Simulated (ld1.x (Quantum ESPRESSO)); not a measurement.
**Pseudopotential generation for tellurium: ultrasoft, PBE**

Do these settings give a usable potential? It is generated, then checked for transferability, scattering, ghosts and hardness.

Method: ld1.x (Quantum ESPRESSO) 7.5, PBE, scalar-relativistic.

## 1. Starting point

Typed settings, in words:

```
element                 : tellurium (Te, Z = 52)
type                    : ultrasoft
frozen core             : [Kr] 4d10
valence charge          : 6
reference configuration : 5s2 5p4
partial waves           : 5s (bound): rcut 1.50, rcutus 1.80 bohr; 5s channel at -0.2 Ry: rcut 1.50, rcutus 1.80 bohr; 5p (bound): rcut 1.80, rcutus 2.10 bohr; 5p channel at 0.85 Ry: rcut 1.80, rcutus 2.10 bohr; 5d channel at 0.2 Ry: rcut 1.85, rcutus 2.20 bohr; 5d channel at 2.35 Ry: rcut 1.85, rcutus 2.20 bohr
local potential         : all-electron potential smoothed inside 1.65 bohr (lloc = -1)
core correction         : a·sin(br)/r model core inside 1.82 bohr
augmentation charge     : built from norm-conserving waves at rcut, not smoothed further
```

The outer shells as boxes (Hund's rule for the drawing; the calculation is spin-unpolarised):

```
[Kr] core
4d [↑↓][↑↓][↑↓][↑↓][↑↓]
5s [↑↓]
5p [↑↓][↑ ][↑ ]
```

An earlier all-electron run gives the scale for the radii.

All-electron outer shells of the reference configuration (PBE, scalar-relativistic, ld1.x):

```
shell  level (eV)  outermost node (bohr)  outermost maximum (bohr)
   4p     -114.41                   0.38                      0.74
   4d      -41.65                   0.36                      0.81
   5s      -15.11                   0.91                      1.80
   5p       -5.95                   1.00                      2.17
```

## 2. Generation

Te.in

```
 &input
   title='Te', zed=52., rel=1, dft='PBE', iswitch=3,
   config='[Kr] 4d10 5s2 5p4 5d-2',
   nld=3, rlderiv=2.40, eminld=-3.0, emaxld=5.0, deld=0.02
 /
 &inputp
   pseudotype=3, tm=.true., lloc=-1, rcloc=1.65,
   nlcc=.true., rcore=1.82,
   file_pseudopw='Te.UPF', file_wfcaegen='ae.wfc', file_wfcncgen='nc.wfc', file_beta='beta', file_chi='chi', file_wfcusgen='us.wfc'
 /
6
5S  1  0   2.00   0.00  1.50  1.80  0.0
5S  1  0   0.00  -0.20  1.50  1.80  0.0
5P  2  1   4.00   0.00  1.80  2.10  0.0
5P  2  1   0.00   0.85  1.80  2.10  0.0
5D  3  2  -2.00   0.20  1.85  2.20  0.0
5D  3  2  -2.00   2.35  1.85  2.20  0.0
 &test
   configts(1)='5s2 5p4'
 /
```

Run with:

```console
ld1.x < Te.in > Te.out
```

Output in Te.out (without the banner and most projector matrices):

```text
     Program LD1 v.7.5
     --------------------------- All-electron run ----------------------------

     Te
     scalar relativistic calculation

     atomic number is 52.00
     dft =PBE   lsd =0 sic =0 latt =0  beta=0.20 tr2=1.0E-14
     Exchange-correlation= PBE
                           (   1   4   3   4   0   0   0)
     mesh =1245 r(mesh) =  99.36066 a.u. xmin = -7.00 dx = 0.01250
     1 Ry =  13.60569312 eV, c = 137.03599908

     n l     nl                  e(Ry)          e(Ha)          e(eV)
     1 0     1S 1( 2.00)     -2324.7109     -1162.3555    -31629.3034
     2 0     2S 1( 2.00)      -356.4935      -178.2468     -4850.3414
     2 1     2P 1( 6.00)      -320.0125      -160.0062     -4353.9918
     3 0     3S 1( 2.00)       -70.9437       -35.4718      -965.2379
     3 1     3P 1( 6.00)       -59.0864       -29.5432      -803.9118
     4 0     4S 1( 2.00)       -12.0823        -6.0411      -164.3877
     4 1     4P 1( 6.00)        -8.4089        -4.2045      -114.4091
     3 2     3D 1(10.00)       -41.1631       -20.5816      -560.0531
     4 2     4D 1(10.00)        -3.0615        -1.5307       -41.6533
     5 0     5S 1( 2.00)        -1.1104        -0.5552       -15.1083
     5 1     5P 1( 4.00)        -0.4375        -0.2188        -5.9531

     final scf error:  2.9E-15 reached in  25 iterations

     Etot =  -13588.969734 Ry,   -6794.484867 Ha, -184887.352059 eV

     Ekin =   14238.138353 Ry,    7119.069177 Ha,  193719.741078 eV
     Encl =  -32872.472217 Ry,  -16436.236108 Ha, -447252.769178 eV
     Eh   =    5396.402958 Ry,    2698.201479 Ha,   73421.802621 eV
     Exc  =    -351.038829 Ry,    -175.519414 Ha,   -4776.126579 eV

     normalization and overlap integrals

     s(1S/1S) =  1.000000  <r> =   0.0278  <r2> =    0.0010  r(max) =   0.0178
     s(2S/2S) =  1.000000  <r> =   0.1198  <r2> =    0.0169  r(max) =   0.1014
     s(2P/2P) =  1.000000  <r> =   0.1048  <r2> =    0.0134  r(max) =   0.0810
     s(3S/3S) =  1.000000  <r> =   0.3221  <r2> =    0.1186  r(max) =   0.2934
     s(3P/3P) =  1.000000  <r> =   0.3202  <r2> =    0.1189  r(max) =   0.2861
     s(4S/4S) =  1.000000  <r> =   0.7646  <r2> =    0.6608  r(max) =   0.7038
     s(4P/4P) =  1.000000  <r> =   0.8211  <r2> =    0.7688  r(max) =   0.7399
     s(3D/3D) =  1.000000  <r> =   0.2968  <r2> =    0.1043  r(max) =   0.2372
     s(4D/4D) =  1.000000  <r> =   0.9718  <r2> =    1.1108  r(max) =   0.8076
     s(5S/5S) =  1.000000  <r> =   2.0856  <r2> =    4.9430  r(max) =   1.7972
     s(5P/5P) =  1.000000  <r> =   2.6718  <r2> =    8.2888  r(max) =   2.1679

     ------------------------ End of All-electron run ------------------------

     --------------------- Generating US pseudopotential ---------------------

      Generating local potential from pseudized AE potential:
      Matching radius rcloc =   1.6500

      Local pseudo, rcloc= 1.647 Estimated cut-off energy=     9.19 Ry

      Computing core charge for nlcc:

       r > 1.84 : true rho core
       r < 1.84 : rho core = a sin(br)/r    a=   1.77  b=   1.50

      Integrated core pseudo-charge :   2.65

      Wfc   5S  rcut= 1.490  Using Troullier-Martins method
      Wfc-us  5S rcutus= 1.820  Estimated cut-off energy=    13.50 Ry

      Wfc   5S  rcut= 1.490  Using Troullier-Martins method
      Wfc-us  5S rcutus= 1.820  Estimated cut-off energy=    14.83 Ry

      Wfc   5P  rcut= 1.820  Using Troullier-Martins method
      Wfc-us  5P rcutus= 2.114  Estimated cut-off energy=    16.64 Ry

      Wfc   5P  rcut= 1.820  Using Troullier-Martins method
      Wfc-us  5P rcutus= 2.114  Estimated cut-off energy=    18.91 Ry

      Wfc   5D  rcut= 1.866  Using Troullier-Martins method
      Wfc-us  5D rcutus= 2.223  Estimated cut-off energy=    20.90 Ry

      Wfc   5D  rcut= 1.866  Using Troullier-Martins method
      Wfc-us  5D rcutus= 2.223  Estimated cut-off energy=    23.75 Ry

     ------------------- End of pseudopotential generation -------------------

     [... the all-electron block is printed once more ...]


     Computing logarithmic derivative in   2.41096
     Computing logarithmic derivative in   2.41096
     Computing the partial wave expansion
     R is outside the sphere for l=    0 j= 0.00
     R is outside the sphere for l=    0 j= 0.00
     R is outside the sphere for l=    1 j= 0.00
     R is outside the sphere for l=    1 j= 0.00
     R is outside the sphere for l=    2 j= 0.00
     R is outside the sphere for l=    2 j= 0.00

     ---------------------- Testing the pseudopotential ----------------------

     Te
     scalar relativistic calculation

     atomic number is 52.00   valence charge is  6.00
     dft =PBE   lsd =0 sic =0 latt =0  beta=0.20 tr2=1.0E-14
     mesh =1245 r(mesh) =  99.36066 xmin = -7.00 dx = 0.01250

     n l     nl             e AE (Ry)        e PS (Ry)    De AE-PS (Ry)
     1 0     5S   1( 2.00)       -1.11044       -1.11044        0.00001
     2 1     5P   1( 4.00)       -0.43754       -0.43755        0.00000

     eps = 2.9E-15  iter =  3

     Etot =  -13588.969734 Ry,   -6794.484867 Ha, -184887.352059 eV
     Etotps =   -18.416654 Ry,      -9.208327 Ha,    -250.571344 eV

     Ekin =       4.782341 Ry,       2.391170 Ha,      65.067061 eV
     Encl =     -34.353159 Ry,     -17.176579 Ha,    -467.398534 eV
     Ehrt =      13.136458 Ry,       6.568229 Ha,     178.730616 eV
     Ecxc =      -6.103302 Ry,      -3.051651 Ha,     -83.039652 eV
     (Ecc =      -2.060399 Ry,      -1.030199 Ha,     -28.033154 eV)
     Epseu=       4.121008 Ry,       2.060504 Ha,      56.069166 eV

     ---------------------- End of pseudopotential test ----------------------
```

Wall time 2.5 s (1 thread of AMD EPYC 9R45, shared host). This counts the later configuration tests of the new file too.

All-electron and pseudo partial waves u(r) = r·R(r), from the program's wave files:

| r (bohr) | 5p AE | 5p PS | 5s AE | 5s PS |
| --- | --- | --- | --- | --- |
| 0.110 | -0.0382 | 0.0052 | -0.1139 | 0.0432 |
| 0.220 | 0.1963 | 0.0205 | 0.2532 | 0.0879 |
| 0.330 | 0.0847 | 0.0453 | 0.1109 | 0.1353 |
| 0.440 | -0.1339 | 0.0787 | -0.2005 | 0.1863 |
| 0.550 | -0.2780 | 0.1195 | -0.3804 | 0.2415 |
| 0.660 | -0.3095 | 0.1662 | -0.3799 | 0.3008 |
| 0.770 | -0.2520 | 0.2172 | -0.2518 | 0.3637 |
| 0.880 | -0.1424 | 0.2708 | -0.0623 | 0.4291 |
| 0.990 | -0.0108 | 0.3254 | 0.1396 | 0.4954 |
| 1.100 | 0.1226 | 0.3795 | 0.3251 | 0.5604 |
| 1.210 | 0.2464 | 0.4318 | 0.4808 | 0.6219 |
| 1.320 | 0.3549 | 0.4811 | 0.6023 | 0.6775 |
| 1.430 | 0.4460 | 0.5264 | 0.6908 | 0.7248 |
| 1.540 | 0.5197 | 0.5668 | 0.7498 | 0.7617 |
| 1.650 | 0.5773 | 0.6019 | 0.7839 | 0.7863 |
| 1.760 | 0.6202 | 0.6311 | 0.7974 | 0.7976 |
| 1.870 | 0.6504 | 0.6539 | 0.7948 | 0.7948 |
| 1.980 | 0.6694 | 0.6700 | 0.7795 | 0.7795 |
| 2.090 | 0.6791 | 0.6791 | 0.7548 | 0.7548 |
| 2.200 | 0.6808 | 0.6808 | 0.7232 | 0.7232 |
| 2.310 | 0.6760 | 0.6760 | 0.6869 | 0.6869 |
| 2.420 | 0.6659 | 0.6659 | 0.6477 | 0.6477 |
| 2.530 | 0.6515 | 0.6515 | 0.6070 | 0.6070 |
| 2.640 | 0.6339 | 0.6339 | 0.5658 | 0.5658 |
| 2.750 | 0.6138 | 0.6138 | 0.5251 | 0.5251 |
| 2.860 | 0.5918 | 0.5918 | 0.4853 | 0.4853 |

(Part 1 of 2 ends here.)
